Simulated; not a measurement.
# Ga2SbP: under pressure, part 2 of 4

Aim: for Ga2SbP, follow cell and modes under pressure.

DFT PBE, scalar-relativistic, plane waves, PAW. Earlier steps stand in the parts before. The cell was made up by rule, so the compound may not exist in this form.

## Step 3: Phonons at Γ at 8 GPa

The input, input.yaml:

```yaml
crystal:
  lattice:
    - [1.9934985168, 1.1509469053, 6.5736541632]
    - [-1.9934985168, 1.1509469053, 6.5736541632]
    - [0.0, -2.3018938106, 6.5736541632]
  atoms:
    - { symbol: Ga, position: [0.0077190815, 0.0077190815, 0.0077190815] }
    - { symbol: Ga, position: [0.4912494835, 0.4912494835, 0.4912494835] }
    - { symbol: Sb, position: [0.8766662082, 0.8766662082, 0.8766662082] }
    - { symbol: P, position: [0.3743652368, 0.3743652368, 0.3743652368] }
basis:
  ecutwfc: 420
kpoints:
  mp_grid: { grid: [12, 12, 12] }
hamiltonian:
  xc: pbe
scf:
  occupations: { method: fermi_dirac, width: 0.15 }
output:
  eigenvalues: true
phonons:
  method: dfpt
  eigenvectors: true
```

The run is started by

```sh
> dft run input.yaml --threads 2 --pin off --max-ram 6144MiB --backend cpu --events-out ev --progress --plain --runs-dir out
```

The log of the run:

```text
Warning: RAYON_NUM_THREADS=2 ignored (pool sized by the plan → 2); use --threads N
band count auto-derived: 29 (N_el = 46.0; filled up to band 23; 28 by the electrons, moments and atoms)
Engine: dft, x86_64-unknown-linux-gnu
Pseudopotentials: kind: paw
Pseudopotential: Ga, paw, valence charge 13, recommended cutoff 420 eV (normal), Ga.paw
Pseudopotential: Sb, paw, valence charge 15, recommended cutoff 420 eV (normal), Sb.paw
Pseudopotential: P, paw, valence charge 5, recommended cutoff 420 eV (normal), P.paw
Functional definition: PBE
  parameter kappa = 0.804
  parameter beta = 0.06672455060314922
  exchange = pbe_x(kappa = kappa, mu = beta*pi^2/3)
  correlation = pbe_c(beta = beta)
Crystal: 4 atoms, lattice volume = 90.496 Å³
Basis set: ecut = 420 eV, 1779 PW (Γ), exchange–correlation on 96×96×96 points (8 copies of the dense FFT grid, shifted against one another)
Bands: 29, of which v1, the nominal top of the filled ones, is band 23 counted from 1 (22 counted from 0)
Symmetry: 6 space group operations
k-points: 476 of 1728 (irreducible under 2 space group operations, time reversal used)
Non-local potential: Ga, projectors of the file, l = 0: 2, l = 1: 2, l = 2: 3, l = 3: 1
Non-local potential: Sb, projectors of the file, l = 0: 2, l = 1: 2, l = 2: 2, l = 3: 2
Non-local potential: P, projectors of the file, l = 0: 2, l = 1: 2, l = 2: 2
PAW form: soft (Blöchl's): semilocal exchange-correlation on the pseudo side does not see the compensation charge
PAW one-centre angular grid: Ga, 590 points (default); XC on 64 Gauss nodes
PAW one-centre angular grid: Sb, 590 points (default); XC on 64 Gauss nodes
PAW one-centre angular grid: P, 110 points (default); XC on 64 Gauss nodes
Initial density: superposition of atomic densities (neutral atoms: chi_scale 0, normalization atom), corrected by the library's trained network
Initial wavefunctions: pseudopotential atomic-orbital guess
Functional: x = pbe(κ = 0.804, μ = 0.2195149727645171), c = pbe(β = 0.06672455060314922)
SCF iter   1: F=—  HF=-14806.833749 eV  |F-HF|=—  |Δ(HF+E_count)|=         —  Δρ=2.27e-3  dr2=1.55e-2  ethr=1.77e-3  ⟨swp⟩=6.6  Hψ=63507  notcnv=0
preconditioner: auto → Kerker (q_TF=auto, 2.437 Å⁻¹)  [metal: Δε(μ)=0.045 eV  Ē_g=14.494 eV  σ=0.150 eV  W_gap=0.07  n_scr=28 (ndim 8)  ℏωp=23.4 eV  f_vac=0.028  D(μ)=0.18/eV (n_scr^D=0)]
SCF iter   2: F=—  HF=-14806.828361 eV  |F-HF|=—  |Δ(HF+E_count)|=   5.39e-3  Δρ=1.41e-3  dr2=6.23e-3  ethr=3.36e-5  ⟨swp⟩=2.1  Hψ=26264  notcnv=0
SCF iter   3: F=—  HF=-14806.827562 eV  |F-HF|=—  |Δ(HF+E_count)|=   7.99e-4  Δρ=8.48e-4  dr2=2.20e-3  ethr=1.36e-5  ⟨swp⟩=2.0  Hψ=21278  notcnv=0
SCF iter   4: F=—  HF=-14806.826947 eV  |F-HF|=—  |Δ(HF+E_count)|=   6.16e-4  Δρ=4.52e-4  dr2=5.98e-4  ethr=4.78e-6  ⟨swp⟩=2.0  Hψ=22260  notcnv=0
SCF iter   5: F=—  HF=-14806.826846 eV  |F-HF|=—  |Δ(HF+E_count)|=   1.01e-4  Δρ=2.03e-4  dr2=1.45e-4  ethr=1.30e-6  ⟨swp⟩=2.4  Hψ=18413  notcnv=0
SCF iter   6: F=—  HF=-14806.826826 eV  |F-HF|=—  |Δ(HF+E_count)|=   1.97e-5  Δρ=9.05e-5  dr2=1.15e-5  ethr=3.16e-7  ⟨swp⟩=2.3  Hψ=19019  notcnv=0
SCF iter   7: F=—  HF=-14806.826826 eV  |F-HF|=—  |Δ(HF+E_count)|=   1.87e-8  Δρ=4.10e-5  dr2=2.39e-6  ethr=2.50e-8  ⟨swp⟩=2.0  Hψ=20144  notcnv=0
SCF iter   8: F=—  HF=-14806.826834 eV  |F-HF|=—  |Δ(HF+E_count)|=   7.81e-6  Δρ=3.23e-5  dr2=9.99e-7  ethr=5.20e-9  ⟨swp⟩=2.0  Hψ=22534  notcnv=0
SCF iter   9: F=—  HF=-14806.826834 eV  |F-HF|=—  |Δ(HF+E_count)|=   3.88e-7  Δρ=8.95e-6  dr2=1.41e-7  ethr=2.17e-9  ⟨swp⟩=2.0  Hψ=22547  notcnv=0
SCF iter  10: F=—  HF=-14806.826834 eV  |F-HF|=—  |Δ(HF+E_count)|=   1.31e-7  Δρ=2.80e-6  dr2=1.43e-8  ethr=3.06e-10  ⟨swp⟩=2.1  Hψ=18411  notcnv=0
SCF iter  11: F=—  HF=-14806.826834 eV  |F-HF|=—  |Δ(HF+E_count)|=   1.37e-8  Δρ=9.85e-7  dr2=1.01e-9  ethr=3.12e-11  ⟨swp⟩=2.6  Hψ=22038  notcnv=0
SCF iter  12: F=—  HF=-14806.826834 eV  |F-HF|=—  |Δ(HF+E_count)|=   1.39e-9  Δρ=3.05e-7  dr2=1.15e-10  ethr=2.19e-12  ⟨swp⟩=2.6  Hψ=24367  notcnv=0
SCF iter  13: F=-14806.826834 eV  HF=-14806.826834 eV  |F-HF|=1.09e-11  |Δ(HF+E_count)|=  8.37e-11  Δρ=8.68e-8  dr2=7.28e-12  ethr=1.00e-12  ⟨swp⟩=7.2  Hψ=84922  notcnv=0
SCF 1 converged in 13 iterations: F = -14806.826834 eV  dr2 = 7.28e-12
DFPT response loops at Γ: preconditioner auto → Kerker (q_TF=auto, 2.437 Å⁻¹) (partly filled bands, converged f_vac=0.025); β = 1.00, the filter's whole step (`scf.mixing.beta` (0.50) is not read by the response loops under this deck's `scf.mixing.preconditioner`; to damp them name `kerker` or `kerker_dos`, under which they read `scf.mixing.beta`, and type it under 1.00, their step now; both keys bind the ground state too); Broyden in place of MSR1
```

Wall time 11 min (2 threads of Intel Xeon Platinum 8175M at 2.50GHz (Skylake/Cascade Lake), shared host).

The run hit its time limit, so its numbers aren't used.

(Continued in part 3 of 4.)
